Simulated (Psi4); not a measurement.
**UB3LYP/6-31G(d) (spherical functions, sweep point 8) run of AlBrCl (SMILES [Cl][Al][Br])**

Aim: the vertical ionisation energy of AlBrCl at UB3LYP/6-31G* (spherical functions, sweep point 8), from 2 runs. 

The results are computed with Psi4 1.11.

4 further runs of the same task are left out: 4 set aside as unsound or not needed.

### 1 The structure to begin with

AlBrCl: 3 atoms, total charge 0, spin state doublet. As SMILES, `[Cl][Al][Br]`. Geometry: relaxed at PBE0-D4/def2-TZVP.

Bond lengths: Cl1–Al2 2.102 Å, Al2–Br3 2.266 Å. Angles: Cl1–Al2–Br3 118.9°.

### 2 The energy at UB3LYP/6-31G(d) (spherical functions, sweep point 8)

Input file calc.dat:

```
memory 1600 mb

molecule {
  0 2
  Cl     0.83129052     3.32799668     0.80105490
  Al    -1.22473150     0.24812104    -0.63816051
  Br     0.37246502    -3.69857197    -0.18783878
  units bohr
  symmetry c1
}

set {
  basis                6-31G*
  reference            uks
  puream               true
  scf_type             pk
  dft_radial_points    250
  dft_spherical_points 1202
  maxiter              150
}

result, w = energy("b3lyp", return_wfn=True)
```

Command:

```
$ psi4 -n 1 calc.dat calc.out
```

calc.out:

```text
[...]
  Running in c1 symmetry.
[...]
  Nuclear repulsion =  245.578057802383796
[...]
  Multiplicity = 2
[...]
  Nalpha       = 33
  Nbeta        = 32
[...]
    Number of basis functions: 68
[...]
   @UKS iter   1: -3276.24161292004965   -1.30317e+00   2.18987e-02 DIIS/ADIIS
[...]
   @UKS iter   9: -3276.59848309755262   -4.36780e-08   5.48532e-07 DIIS
[...]
   @S^2 Observed:                7.517124833E-01
[...]
    Orbital Energies [Eh]
    ---------------------
    Alpha Occupied:
       1A   -482.820113     2A   -101.525313     3A    -62.516225
       4A    -56.334375     5A    -56.332626     6A    -56.332386
       7A    -56.118529     8A     -9.459510     9A     -8.713253
      10A     -7.219470    11A     -7.214695    12A     -7.214167
      13A     -6.539173    14A     -6.532926    15A     -6.532082
      16A     -4.209334    17A     -2.763224    18A     -2.761261
      19A     -2.759773    20A     -2.633944    21A     -2.632263
      22A     -2.631589    23A     -2.626785    24A     -2.626763
      25A     -0.826361    26A     -0.781878    27A     -0.444764
      28A     -0.381442    29A     -0.348437    30A     -0.347982
      31A     -0.318072    32A     -0.313063    33A     -0.236059
[...]
  @UKS Final Energy: -3276.59848309755262
   => Energetics <=
    Nuclear Repulsion Energy =            245.5780578023837961
    One-Electron Energy =               -5044.1433424757742614
    Two-Electron Energy =                1633.2400881229657443
    DFT Exchange-Correlation Energy =    -111.2732865471284782
    Empirical Dispersion Energy =           0.0000000000000000
    VV10 Nonlocal Energy =                  0.0000000000000000
    Total Energy =                      -3276.5984830975526165
[...]
 Multipole Moments:
 ------------------------------------------------------------------------------------
     Multipole            Electronic (a.u.)      Nuclear  (a.u.)        Total (a.u.)
 ------------------------------------------------------------------------------------
 L = 1.  Multiply by 2.5417464519 to convert [e a0] to [Debye]
 Dipole X            :         -0.4973946           -0.1342172           -0.6316118
 Dipole Y            :         -8.2225280            8.2814598            0.0589318
 Dipole Z            :          0.0000000           -0.0000000            0.0000000
 Magnitude           :                                                    0.6343551
[...]
```

It took 61 s on 1 thread of AMD EPYC 7R43 (Zen 3), shared host; peak memory 0.89 GiB.

### 3 The singlet cation at the same level

Input file job.dat:

```
memory 1600 MB

molecule m {
  1 1
  Cl     0.83129052     3.32799668     0.80105490
  Al    -1.22473150     0.24812104    -0.63816051
  Br     0.37246502    -3.69857197    -0.18783878
  units bohr
  symmetry c1
}

set {
  puream               true
  scf_type             pk
  dft_radial_points    250
  dft_spherical_points 1202
}

energy('b3lyp/6-31G*')
```

Command:

```
$ psi4 -i job.dat -o job.out -n 1
```

job.out:

```text
[...]
  Running in c1 symmetry.
[...]
  Nuclear repulsion =  245.578057802383796
[...]
  Multiplicity = 1
[...]
  Nalpha       = 32
  Nbeta        = 32
[...]
    Number of basis functions: 68
[...]
   @RKS iter   1: -3275.90954237341248   -9.71104e-01   2.17550e-02 ADIIS/DIIS
[...]
   @RKS iter  10: -3276.27624380620773   -2.22444e-08   7.17658e-07 DIIS
[...]
    Orbital Energies [Eh]
    ---------------------
    Doubly Occupied:
       1A   -483.049757     2A   -101.753980     3A    -62.744773
       4A    -56.563873     5A    -56.560714     6A    -56.560558
       7A    -56.410418     8A     -9.685651     9A     -8.940872
      10A     -7.447021    11A     -7.439927    12A     -7.439615
      13A     -6.769726    14A     -6.758601    15A     -6.758178
      16A     -4.493731    17A     -3.048143    18A     -3.047495
      19A     -3.042991    20A     -2.863782    21A     -2.860732
      22A     -2.860456    23A     -2.851630    24A     -2.851627
      25A     -1.040664    26A     -0.997307    27A     -0.660470
      28A     -0.593625    29A     -0.556225    30A     -0.555444
      31A     -0.524834    32A     -0.519958
[...]
  @RKS Final Energy: -3276.27624380620773
   => Energetics <=
    Nuclear Repulsion Energy =            245.5780578023837961
    One-Electron Energy =               -5028.9520675215826486
    Two-Electron Energy =                1618.1196488838995720
    DFT Exchange-Correlation Energy =    -111.0218829709088197
    Empirical Dispersion Energy =           0.0000000000000000
    VV10 Nonlocal Energy =                  0.0000000000000000
    Total Energy =                      -3276.2762438062077308
[...]
 Multipole Moments:
 ------------------------------------------------------------------------------------
     Multipole            Electronic (a.u.)      Nuclear  (a.u.)        Total (a.u.)
 ------------------------------------------------------------------------------------
 L = 1.  Multiply by 2.5417464519 to convert [e a0] to [Debye]
 Dipole X            :         -1.6966310           -0.1342172           -1.8308483
 Dipole Y            :         -7.1531011            8.2814598            1.1283587
 Dipole Z            :         -0.0000000           -0.0000000           -0.0000000
 Magnitude           :                                                    2.1506275
[...]
```

Run time: 41 s. Hardware: 1 thread of AMD EPYC 7R43 (Zen 3), shared host; peak memory 0.89 GiB.

### 4 Results

At UB3LYP/6-31G* (spherical functions, sweep point 8):

| quantity | value |
| --- | --- |
| doublet AlBrCl: total energy | -3276.59848 Eh |
| doublet AlBrCl: dipole moment | 1.61 D |
| doublet AlBrCl: HOMO energy (highest over α and β) | -6.42 eV |
| doublet AlBrCl: LUMO energy (lowest over α and β) | -3.77 eV |
| doublet AlBrCl: ⟨S²⟩ | 0.752 |
| singlet cation: total energy | -3276.27624 Eh |
| singlet cation: HOMO energy | -14.15 eV |
| singlet cation: LUMO energy | -10.98 eV |
| singlet cation: HOMO–LUMO gap | 3.17 eV |
| vertical ionisation energy (to the singlet cation) | 8.769 eV |

In words: The vertical ionisation energy comes to 8.77 eV (202 kcal/mol). Only the singlet of the ionised species was computed; a triplet could lie lower.
